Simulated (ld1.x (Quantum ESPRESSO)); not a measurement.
# An ultrasoft potential for Cd, from input to tests

Task: generate the file, and judge it by its errors in other configurations, its logarithmic derivatives, its ghosts and its cutoff.

Method: ld1.x (Quantum ESPRESSO) 7.5, PBE, scalar-relativistic.

### 1 Settings

The settings as typed:

```
element                 : cadmium (Cd, Z = 48)
type                    : ultrasoft
frozen core             : [Ar] 3d10
valence charge          : 20
reference configuration : 4s2 4p6 4d10 5s2 5p0
partial waves           : 4s (bound): rcut 1.15, rcutus 1.25 bohr; 5s (bound): rcut 1.15, rcutus 1.25 bohr; 4p (bound): rcut 1.30, rcutus 1.45 bohr; 5p (bound, empty): rcut 1.30, rcutus 1.45 bohr; 4d (bound): rcut 0.80, rcutus 1.15 bohr; 4d channel at 2.9 Ry: rcut 0.80, rcutus 1.15 bohr
local potential         : all-electron potential smoothed inside 1.45 bohr (lloc = -2)
core correction         : Bessel-smoothed model core inside 0.75 bohr
augmentation charge     : PSQ, inside the norm-conserving radii
```

The outer shells as boxes (Hund's rule for the drawing; the calculation is spin-unpolarised):

```
[Ar] core
3d [↑↓][↑↓][↑↓][↑↓][↑↓]
4s [↑↓]
4p [↑↓][↑↓][↑↓]
4d [↑↓][↑↓][↑↓][↑↓][↑↓]
5s [↑↓]
5p [  ][  ][  ]
```

An earlier all-electron run gives the scale for the radii.

All-electron outer shells of the reference configuration (PBE, scalar-relativistic, ld1.x):

```csv
shell,level (eV),outermost node (bohr),outermost maximum (bohr)
3p,-601.27,0.14,0.32
3d,-393.64,–,0.27
4s,-105.92,0.43,0.79
4p,-66.97,0.43,0.84
4d,-11.73,0.42,0.98
5s,-5.66,1.07,2.35
5p,-1.18,1.20,3.33
```

### 2 Generating the potential

The input, Cd.in:

```
 &input
   title='Cd', zed=48., rel=1, dft='PBE', iswitch=3,
   config='[Kr] 4d10 5s2 5p0',
   nld=3, rlderiv=1.60, eminld=-10.0, emaxld=5.0, deld=0.04
 /
 &inputp
   pseudotype=3, tm=.true., lloc=-2, rcloc=1.45,
   nlcc=.true., new_core_ps=.true., rcore=0.75,
   which_augfun='PSQ', rmatch_augfun_nc=.true.,
   file_pseudopw='Cd.UPF', file_wfcaegen='ae.wfc', file_wfcncgen='nc.wfc', file_beta='beta', file_chi='chi', file_wfcusgen='us.wfc'
 /
6
4S  1  0   2.00   0.00  1.15  1.25  0.0
5S  2  0   2.00   0.00  1.15  1.25  0.0
4P  2  1   6.00   0.00  1.30  1.45  0.0
5P  3  1   0.00   0.00  1.30  1.45  0.0
4D  3  2  10.00   0.00  0.80  1.15  0.0
4D  3  2   0.00   2.90  0.80  1.15  0.0
 &test
   configts(1)='4s2 4p6 4d10 5s2 5p0'
 /
```

On the command line:

```bash
$ ld1.x < Cd.in > Cd.out
```

The output, Cd.out (without the banner and most projector matrices):

```text
     Program LD1 v.7.5
     --------------------------- All-electron run ----------------------------

     Cd
     scalar relativistic calculation

     atomic number is 48.00
     dft =PBE   lsd =0 sic =0 latt =0  beta=0.20 tr2=1.0E-14
     Exchange-correlation= PBE
                           (   1   4   3   4   0   0   0)
     mesh =1239 r(mesh) =  99.86297 a.u. xmin = -7.00 dx = 0.01250
     1 Ry =  13.60569312 eV, c = 137.03599908

     n l     nl                  e(Ry)          e(Ha)          e(eV)
     1 0     1S 1( 2.00)     -1949.6083      -974.8042    -26525.7728
     2 0     2S 1( 2.00)      -289.4416      -144.7208     -3938.0529
     2 1     2P 1( 6.00)      -259.7080      -129.8540     -3533.5072
     3 0     3S 1( 2.00)       -53.9458       -26.9729      -733.9697
     3 1     3P 1( 6.00)       -44.1926       -22.0963      -601.2706
     4 0     4S 1( 2.00)        -7.7848        -3.8924      -105.9175
     4 1     4P 1( 6.00)        -4.9220        -2.4610       -66.9671
     3 2     3D 1(10.00)       -28.9318       -14.4659      -393.6377
     4 2     4D 1(10.00)        -0.8624        -0.4312       -11.7329
     5 0     5S 1( 2.00)        -0.4159        -0.2080        -5.6592
     5 1     5P 1( 0.00)        -0.0870        -0.0435        -1.1835

     final scf error:  7.0E-15 reached in  26 iterations

     Etot =  -11189.313619 Ry,   -5594.656809 Ha, -152238.367353 eV

     Ekin =   11643.488319 Ry,    5821.744159 Ha,  158417.728944 eV
     Encl =  -27054.241347 Ry,  -13527.120673 Ha, -368091.705440 eV
     Eh   =    4530.042769 Ry,    2265.021385 Ha,   61634.371750 eV
     Exc  =    -308.603360 Ry,    -154.301680 Ha,   -4198.762607 eV

     normalization and overlap integrals

     s(1S/1S) =  1.000000  <r> =   0.0304  <r2> =    0.0012  r(max) =   0.0196
     s(2S/2S) =  1.000000  <r> =   0.1317  <r2> =    0.0204  r(max) =   0.1112
     s(2P/2P) =  1.000000  <r> =   0.1149  <r2> =    0.0161  r(max) =   0.0888
     s(3S/3S) =  1.000000  <r> =   0.3583  <r2> =    0.1468  r(max) =   0.3259
     s(3P/3P) =  1.000000  <r> =   0.3571  <r2> =    0.1480  r(max) =   0.3178
     s(4S/4S) =  1.000000  <r> =   0.8791  <r2> =    0.8757  r(max) =   0.7916
     s(4P/4P) =  1.000000  <r> =   0.9602  <r2> =    1.0567  r(max) =   0.8427
     s(3D/3D) =  1.000000  <r> =   0.3347  <r2> =    0.1333  r(max) =   0.2668
     s(4D/4D) =  1.000000  <r> =   1.2895  <r2> =    2.0329  r(max) =   0.9790
     s(5S/5S) =  1.000000  <r> =   2.8995  <r2> =    9.7602  r(max) =   2.3486
     s(5P/5P) =  1.000000  <r> =   4.5624  <r2> =   25.1869  r(max) =   3.3328

     ------------------------ End of All-electron run ------------------------

     --------------------- Generating US pseudopotential ---------------------

      Generating local potential from pseudized AE potential:
      Matching radius rcloc =   1.4500
      Enforcing V''(0)=0 (lloc=-2)

      Local pseudo, rcloc= 1.461 Estimated cut-off energy=    15.23 Ry

      Computing core charge for nlcc:

       r > 0.75 : true rho core
      Core charge pseudized with two Bessel functions
      Integrated core pseudo-charge :   7.52
      Wfc-us  4S rcutus= 1.257  Estimated cut-off energy=    33.74 Ry
      Wfc-us  5S rcutus= 1.257  Estimated cut-off energy=    64.68 Ry
      Wfc-us  4P rcutus= 1.461  Estimated cut-off energy=    39.73 Ry
      Wfc-us  5P rcutus= 1.461  Estimated cut-off energy=    72.21 Ry
      Wfc-us  4D rcutus= 1.137  Estimated cut-off energy=    87.24 Ry
      Wfc-us  4D rcutus= 1.137  Estimated cut-off energy=    99.17 Ry

     Q pseudized with Bessel functions
     Expected ecutrho=     651.9674 due to l1=  1   l2=  2

     ------------------- End of pseudopotential generation -------------------

     [... the all-electron block is printed once more ...]


     Computing logarithmic derivative in   1.60411
     Computing logarithmic derivative in   1.60411
     Computing the partial wave expansion
     R is outside the sphere for l=    0 j= 0.00
     R is outside the sphere for l=    0 j= 0.00
     R is outside the sphere for l=    1 j= 0.00
     R is outside the sphere for l=    1 j= 0.00
     R is outside the sphere for l=    2 j= 0.00
     R is outside the sphere for l=    2 j= 0.00

     ---------------------- Testing the pseudopotential ----------------------

     Cd
     scalar relativistic calculation

     atomic number is 48.00   valence charge is 20.00
     dft =PBE   lsd =0 sic =0 latt =0  beta=0.20 tr2=1.0E-14
     mesh =1239 r(mesh) =  99.86297 xmin = -7.00 dx = 0.01250

     n l     nl             e AE (Ry)        e PS (Ry)    De AE-PS (Ry)
     1 0     4S   1( 2.00)       -7.78479       -7.78470       -0.00009
     2 1     4P   1( 6.00)       -4.92199       -4.92191       -0.00008
     3 2     4D   1(10.00)       -0.86235       -0.86231       -0.00004
     2 0     5S   1( 2.00)       -0.41595       -0.41593       -0.00002
     3 1     5P   1( 0.00)       -0.08698       -0.08698       -0.00001

     eps = 2.5E-15  iter =  6

     Etot =  -11189.313619 Ry,   -5594.656809 Ha, -152238.367353 eV
     Etotps =  -361.255764 Ry,    -180.627882 Ha,   -4915.135070 eV

     Ekin =     132.902293 Ry,      66.451147 Ha,    1808.227821 eV
     Encl =    -662.979831 Ry,    -331.489916 Ha,   -9020.300130 eV
     Ehrt =     290.503589 Ry,     145.251795 Ha,    3952.502686 eV
     Ecxc =     -58.799726 Ry,     -29.399863 Ha,    -800.011025 eV
     (Ecc =     -24.389280 Ry,     -12.194640 Ha,    -331.833059 eV)
     Epseu=     -62.882090 Ry,     -31.441045 Ha,    -855.554422 eV

     ---------------------- End of pseudopotential test ----------------------
```

Wall time 2.3 s (1 thread of Neoverse-V1, shared host). This counts the later configuration tests of the new file too.

Partial waves on a coarse radial grid (AE all-electron, PS pseudo):

| r (bohr) | 4s AE | 4s PS |
| --- | --- | --- |
| 0.072 | 0.4110 | 0.2954 |
| 0.145 | 0.0782 | 0.5823 |
| 0.217 | -0.5486 | 0.8415 |
| 0.290 | -0.6820 | 1.0699 |
| 0.362 | -0.3979 | 1.2537 |
| 0.435 | 0.0608 | 1.3927 |
| 0.507 | 0.5048 | 1.4810 |
| 0.580 | 0.8595 | 1.5221 |
| 0.652 | 1.0918 | 1.5180 |
| 0.725 | 1.2164 | 1.4747 |
| 0.798 | 1.2505 | 1.3993 |
| 0.870 | 1.2204 | 1.3019 |
| 0.942 | 1.1489 | 1.1901 |
| 1.015 | 1.0517 | 1.0698 |
| 1.088 | 0.9433 | 0.9495 |
| 1.160 | 0.8344 | 0.8356 |
| 1.232 | 0.7293 | 0.7293 |
| 1.305 | 0.6300 | 0.6300 |
| 1.378 | 0.5400 | 0.5400 |
| 1.450 | 0.4609 | 0.4609 |
| 1.522 | 0.3913 | 0.3913 |
| 1.595 | 0.3300 | 0.3300 |
| 1.668 | 0.2774 | 0.2774 |
| 1.740 | 0.2329 | 0.2329 |
| 1.812 | 0.1951 | 0.1951 |
| 1.885 | 0.1626 | 0.1626 |

### 3 Configuration tests

The input, Cd.test.in:

```
 &input
   title='Cd', zed=48., rel=1, dft='PBE', iswitch=2,
   config='[Kr] 4d10 5s2 5p0'
 /
 &test
   file_pseudo='Cd.UPF', nconf=8,
   configts(1)='4s2 4p6 4d10 5s2 5p0',
   configts(2)='4s2 4p6 4d10 5s1 5p0',
   configts(3)='4s2 4p6 4d10 5s0 5p0',
   configts(4)='4s2 4p6 4d9 5s0 5p0',
   configts(5)='4s2 4p6 4d10 5s1 5p1',
   configts(6)='4s2 4p6 4d10 5s0 5p2',
   configts(7)='4s2 4p6 4d10 5s1.5 5p0',
   configts(8)='4s1 4p6 4d10 5s2 5p0'
 /
```

On the command line:

```bash
$ ld1.x < Cd.test.in > Cd.test.out
```

Cd.test.out, the pseudopotential blocks:

```text
     ---------------------- Testing the pseudopotential ----------------------

     Cd
     scalar relativistic calculation

     atomic number is 48.00   valence charge is 20.00
     dft =PBE   lsd =0 sic =0 latt =0  beta=0.20 tr2=1.0E-14
     mesh =1239 r(mesh) =  99.86297 xmin = -7.00 dx = 0.01250

     n l     nl             e AE (Ry)        e PS (Ry)    De AE-PS (Ry)
     1 0     4S   1( 2.00)       -7.78479       -7.78470       -0.00009
     2 1     4P   1( 6.00)       -4.92199       -4.92191       -0.00008
     3 2     4D   1(10.00)       -0.86235       -0.86231       -0.00004
     2 0     5S   1( 2.00)       -0.41595       -0.41593       -0.00002
     3 1     5P   1( 0.00)       -0.08698       -0.08698       -0.00001

     eps = 2.5E-15  iter =  6

     Etot =  -11189.313619 Ry,   -5594.656809 Ha, -152238.367353 eV
     Etotps =  -361.255764 Ry,    -180.627882 Ha,   -4915.135070 eV

     Ekin =     132.902293 Ry,      66.451147 Ha,    1808.227821 eV
     Encl =    -662.979831 Ry,    -331.489916 Ha,   -9020.300130 eV
     Ehrt =     290.503589 Ry,     145.251795 Ha,    3952.502686 eV
     Ecxc =     -58.799726 Ry,     -29.399863 Ha,    -800.011025 eV
     (Ecc =     -24.389280 Ry,     -12.194640 Ha,    -331.833059 eV)
     Epseu=     -62.882090 Ry,     -31.441045 Ha,    -855.554422 eV

     ---------------------- End of pseudopotential test ----------------------

     ---------------------- Testing the pseudopotential ----------------------

     Cd
     [...]
     n l     nl             e AE (Ry)        e PS (Ry)    De AE-PS (Ry)
     1 0     4S   1( 2.00)       -8.43427       -8.43457        0.00031
     2 1     4P   1( 6.00)       -5.57265       -5.57282        0.00017
     3 2     4D   1(10.00)       -1.50745       -1.50747        0.00001
     2 0     5S   1( 1.00)       -0.95974       -0.95974        0.00001
     3 1     5P   1( 0.00)       -0.54202       -0.54193       -0.00009

     eps = 1.9E-15  iter = 10

     Etot =  -11188.632128 Ry,   -5594.316064 Ha, -152229.095197 eV
     Etotps =  -360.574164 Ry,    -180.287082 Ha,   -4905.861427 eV
     dEtot_ae =       0.681491 Ry
     dEtot_ps =       0.681600 Ry,   Delta E=      -0.000109 Ry

     [...]
     ---------------------- End of pseudopotential test ----------------------

     ---------------------- Testing the pseudopotential ----------------------

     Cd
     [...]
     n l     nl             e AE (Ry)        e PS (Ry)    De AE-PS (Ry)
     1 0     4S   1( 2.00)       -9.17447       -9.17554        0.00107
     2 1     4P   1( 6.00)       -6.31349       -6.31425        0.00076
     3 2     4D   1(10.00)       -2.23756       -2.23776        0.00020
     2 0     5S   1( 0.00)       -1.56658       -1.56672        0.00014
     3 1     5P   1( 0.00)       -1.07267       -1.07230       -0.00037

     eps = 6.2E-15  iter = 12

     Etot =  -11187.373385 Ry,   -5593.686692 Ha, -152211.969123 eV
     Etotps =  -359.315145 Ry,    -179.657573 Ha,   -4888.731600 eV
     dEtot_ae =       1.940234 Ry
     dEtot_ps =       1.940619 Ry,   Delta E=      -0.000385 Ry

     [...]
     ---------------------- End of pseudopotential test ----------------------

     ---------------------- Testing the pseudopotential ----------------------

     Cd
     [...]
     n l     nl             e AE (Ry)        e PS (Ry)    De AE-PS (Ry)
     1 0     4S   1( 2.00)      -10.39555      -10.39660        0.00105
     2 1     4P   1( 6.00)       -7.51668       -7.51815        0.00147
     3 2     4D   1( 9.00)       -3.36791       -3.36827        0.00036
     2 0     5S   1( 0.00)       -2.37125       -2.37189        0.00064
     3 1     5P   1( 0.00)       -1.77919       -1.77746       -0.00173

     eps = 3.9E-15  iter = 16

     Etot =  -11184.579779 Ry,   -5592.289889 Ha, -152173.960183 eV
     Etotps =  -356.520894 Ry,    -178.260447 Ha,   -4850.713870 eV
     dEtot_ae =       4.733840 Ry
     dEtot_ps =       4.734871 Ry,   Delta E=      -0.001031 Ry

     [...]
     ---------------------- End of pseudopotential test ----------------------

     ---------------------- Testing the pseudopotential ----------------------

     Cd
     [...]
     n l     nl             e AE (Ry)        e PS (Ry)    De AE-PS (Ry)
     1 0     4S   1( 2.00)       -7.93034       -7.93163        0.00129
     2 1     4P   1( 6.00)       -5.06808       -5.06928        0.00120
     3 2     4D   1(10.00)       -1.00419       -1.00463        0.00044
     2 0     5S   1( 1.00)       -0.50918       -0.50947        0.00028
     3 1     5P   1( 1.00)       -0.15257       -0.15242       -0.00015

     eps = 7.8E-16  iter = 15

     Etot =  -11188.970706 Ry,   -5594.485353 Ha, -152233.701793 eV
     Etotps =  -360.912626 Ry,    -180.456313 Ha,   -4910.466438 eV
     dEtot_ae =       0.342912 Ry
     dEtot_ps =       0.343138 Ry,   Delta E=      -0.000226 Ry

     [...]
     ---------------------- End of pseudopotential test ----------------------

     ---------------------- Testing the pseudopotential ----------------------

     Cd
     [...]
     n l     nl             e AE (Ry)        e PS (Ry)    De AE-PS (Ry)
     1 0     4S   1( 2.00)       -8.05360       -8.05765        0.00405
     2 1     4P   1( 6.00)       -5.19170       -5.19554        0.00385
     3 2     4D   1(10.00)       -1.12300       -1.12493        0.00194
     2 0     5S   1( 0.00)       -0.58278       -0.58396        0.00117
     3 1     5P   1( 2.00)       -0.20444       -0.20428       -0.00016

     eps = 7.2E-15  iter = 10

     Etot =  -11188.602876 Ry,   -5594.301438 Ha, -152228.697212 eV
     Etotps =  -360.543905 Ry,    -180.271952 Ha,   -4905.449723 eV
     dEtot_ae =       0.710742 Ry
     dEtot_ps =       0.711860 Ry,   Delta E=      -0.001118 Ry

     [...]
     ---------------------- End of pseudopotential test ----------------------

     ---------------------- Testing the pseudopotential ----------------------

     Cd
     [...]
     n l     nl             e AE (Ry)        e PS (Ry)    De AE-PS (Ry)
     1 0     4S   1( 2.00)       -8.09653       -8.09660        0.00007
     2 1     4P   1( 6.00)       -5.23434       -5.23436        0.00002
     3 2     4D   1(10.00)       -1.17254       -1.17251       -0.00003
     2 0     5S   1( 1.50)       -0.67852       -0.67851       -0.00001
     3 1     5P   1( 0.00)       -0.30181       -0.30177       -0.00003

     eps = 3.2E-15  iter =  8

     Etot =  -11189.040914 Ry,   -5594.520457 Ha, -152234.657016 eV
     Etotps =  -360.983015 Ry,    -180.491508 Ha,   -4911.424125 eV
     dEtot_ae =       0.272705 Ry
     dEtot_ps =       0.272749 Ry,   Delta E=      -0.000045 Ry

     [...]
     ---------------------- End of pseudopotential test ----------------------

     ---------------------- Testing the pseudopotential ----------------------

     Cd
     [...]
     n l     nl             e AE (Ry)        e PS (Ry)    De AE-PS (Ry)
     1 0     4S   1( 1.00)       -8.93813       -8.93979        0.00167
     2 1     4P   1( 6.00)       -6.04628       -6.04928        0.00300
     3 2     4D   1(10.00)       -1.88772       -1.88674       -0.00098
     2 0     5S   1( 2.00)       -1.08021       -1.08067        0.00045
     3 1     5P   1( 0.00)       -0.61603       -0.61449       -0.00155

     eps = 5.3E-15  iter = 17

     Etot =  -11180.970336 Ry,   -5590.485168 Ha, -152124.851203 eV
     Etotps =  -352.908433 Ry,    -176.454216 Ha,   -4801.563837 eV
     dEtot_ae =       8.343283 Ry
     dEtot_ps =       8.347332 Ry,   Delta E=      -0.004049 Ry

     [...]
     ---------------------- End of pseudopotential test ----------------------
```

Excitation and ionisation energies from 4s2 4p6 4d10 5s2 5p0, with the error of the potential.

```csv
valence configuration,charge,ΔE all-electron (eV),error AE − PS (meV)
4s2 4p6 4d10 5s1 5p0,+1,9.272,-1.5
4s2 4p6 4d10 5s0 5p0,+2,26.398,-5.2
4s2 4p6 4d9 5s0 5p0,+3,64.407,-14
4s2 4p6 4d10 5s1 5p1,0,4.666,-3.1
4s2 4p6 4d10 5s0 5p2,0,9.670,-15
4s2 4p6 4d10 5s1.5 5p0,+0.5,3.710,-0.6
4s1 4p6 4d10 5s2 5p0,+1,113.516,-55
```

### 4 Scattering by logarithmic derivatives

Taken from the files of the generation run. The phase is arctan(r·u′/u) with u = r·R, unwrapped, with energies in Ry. A pole is an energy at which the radial function vanishes at the test radius. The pseudo phase is shifted by a multiple of π to meet the all-electron one at the reference energy. Levels narrower than the energy grid can be missing from the poles. The last column is the largest difference on the grid between −1 and +1 Ry.

```tsv
channel	radius (bohr)	reference (Ry)	poles AE	poles PS	window around the reference with phases within 0.05 rad (Ry)	largest difference near zero (rad)
s	1.60	-0.42	-7.23	-7.23	the whole range	0.000
p	1.60	-0.09	-4.02	-4.02	below 4.8	0.000
d	1.60	-0.86	1.04	1.04	the whole range	0.000
```

Phases (rad) along the scan:

| E (Ry) | s AE | s PS | d AE | d PS |
| --- | --- | --- | --- | --- |
| -10.00 | 1.255 | 1.254 | 1.364 | 1.364 |
| -9.52 | 1.204 | 1.204 | 1.358 | 1.358 |
| -9.04 | 1.102 | 1.102 | 1.351 | 1.351 |
| -8.56 | 0.776 | 0.776 | 1.344 | 1.344 |
| -8.08 | -0.781 | -0.781 | 1.336 | 1.336 |
| -7.60 | -1.442 | -1.442 | 1.327 | 1.327 |
| -7.12 | -1.594 | -1.594 | 1.316 | 1.316 |
| -6.64 | -1.661 | -1.661 | 1.304 | 1.304 |
| -6.16 | -1.702 | -1.702 | 1.290 | 1.290 |
| -5.68 | -1.731 | -1.731 | 1.274 | 1.274 |
| -5.20 | -1.755 | -1.755 | 1.253 | 1.253 |
| -4.72 | -1.776 | -1.776 | 1.228 | 1.228 |
| -4.24 | -1.796 | -1.796 | 1.196 | 1.196 |
| -3.76 | -1.816 | -1.816 | 1.153 | 1.153 |
| -3.28 | -1.837 | -1.837 | 1.090 | 1.090 |
| -2.80 | -1.860 | -1.860 | 0.993 | 0.993 |
| -2.32 | -1.885 | -1.885 | 0.821 | 0.820 |
| -1.84 | -1.914 | -1.914 | 0.465 | 0.464 |
| -1.36 | -1.948 | -1.948 | -0.242 | -0.243 |
| -0.88 | -1.988 | -1.988 | -0.916 | -0.916 |
| -0.40 | -2.038 | -2.038 | -1.246 | -1.246 |
| 0.08 | -2.102 | -2.102 | -1.410 | -1.410 |
| 0.56 | -2.186 | -2.186 | -1.506 | -1.506 |
| 1.04 | -2.299 | -2.299 | -1.571 | -1.571 |
| 1.52 | -2.458 | -2.458 | -1.619 | -1.619 |
| 2.00 | -2.684 | -2.685 | -1.659 | -1.659 |
| 2.48 | -2.989 | -2.991 | -1.693 | -1.693 |
| 2.96 | -3.345 | -3.347 | -1.725 | -1.725 |
| 3.44 | -3.675 | -3.677 | -1.756 | -1.756 |
| 3.92 | -3.929 | -3.931 | -1.788 | -1.788 |
| 4.40 | -4.109 | -4.111 | -1.823 | -1.823 |
| 4.88 | -4.237 | -4.238 | -1.861 | -1.862 |

### 5 Cutoff and ghost test in a Bessel basis

A separate test, outside the generator: the pseudo-atom's Hamiltonian at the reference potential is diagonalised in spherical Bessel functions j_l(qr) that vanish at 20 bohr, with q² up to the cutoff.

All-electron valence levels (Ry): 4s -7.7848, 5s -0.4159, 4p -4.9220, 5p -0.0870, 4d -0.8623. The lowest levels of each channel (Ry) by cutoff; the last column sums, over occupied levels, occupation times the distance from the level at 400 Ry. A positive value at high cutoff is not a bound level.

| cutoff (Ry) | s #1 | s #2 | p #1 | p #2 | d #1 | f #1 | Σ f·Δε (mRy) |
| --- | --- | --- | --- | --- | --- | --- | --- |
| 8 | -6.6502 | -0.2949 | -3.2702 | -0.0284 | 0.0570 | 0.1127 | 21639.1 |
| 15 | -7.5068 | -0.3781 | -4.5736 | -0.0580 | 0.0158 | 0.1127 | 11526.8 |
| 30 | -7.7766 | -0.4128 | -4.9097 | -0.0752 | -0.4482 | 0.1127 | 4261.6 |
| 45 | -7.7848 | -0.4160 | -4.9218 | -0.0838 | -0.7513 | 0.1127 | 1135.4 |
| 60 | -7.7850 | -0.4165 | -4.9223 | -0.0868 | -0.8458 | 0.1127 | 186.1 |
| 90 | -7.7852 | -0.4166 | -4.9227 | -0.0870 | -0.8634 | 0.1127 | 6.7 |
| 140 | -7.7853 | -0.4166 | -4.9228 | -0.0871 | -0.8639 | 0.1127 | 1.4 |
| 160 | -7.7853 | -0.4166 | -4.9228 | -0.0871 | -0.8639 | 0.1127 | 0.8 |
| 200 | -7.7853 | -0.4166 | -4.9228 | -0.0871 | -0.8640 | 0.1127 | 0.5 |
| 400 | -7.7853 | -0.4166 | -4.9228 | -0.0871 | -0.8640 | 0.1127 | 0.0 |

The sum stays within 10 mRy from 90 Ry and within 1 mRy from 160 Ry. The sum leaves out empty levels, which can need more. Ghost test: no level below the all-electron spectrum of its channel (s, p, d, f tested).

### 6 What came out

| quantity | value |
| --- | --- |
| cutoffs for 10 and 1 mRy, occupied levels | 90 Ry and 160 Ry |
| bound ghosts | none found |
| largest test error (AE − PS) | -55 meV, for 4s1 4p6 4d10 5s2 5p0 |
| largest phase difference near zero energy, channels read | 0.000 rad |
| lowest eigenvalue of the overlap (Bessel basis) | 0.117 (p) |
| density cutoff estimated by the generator | 652 Ry |

**Reading.** The worst unpolarised test, 4s1 4p6 4d10 5s2 5p0, is off by 55 meV on 113.5 eV; by total energies transferability rates as fair. That test lies far up in energy; among those under 40 eV, nearer to bonding, the largest error is 15 meV. By its cutoff, 90 Ry for the looser tolerance, it is hard. The slowest occupied level is 4d: taken alone it needs 90 Ry to come within 1 mRy, against 45 Ry for 4p. No bound ghost shows below the valence levels. Near zero energy the phases of the channels with partial waves agree within 0.001 rad.
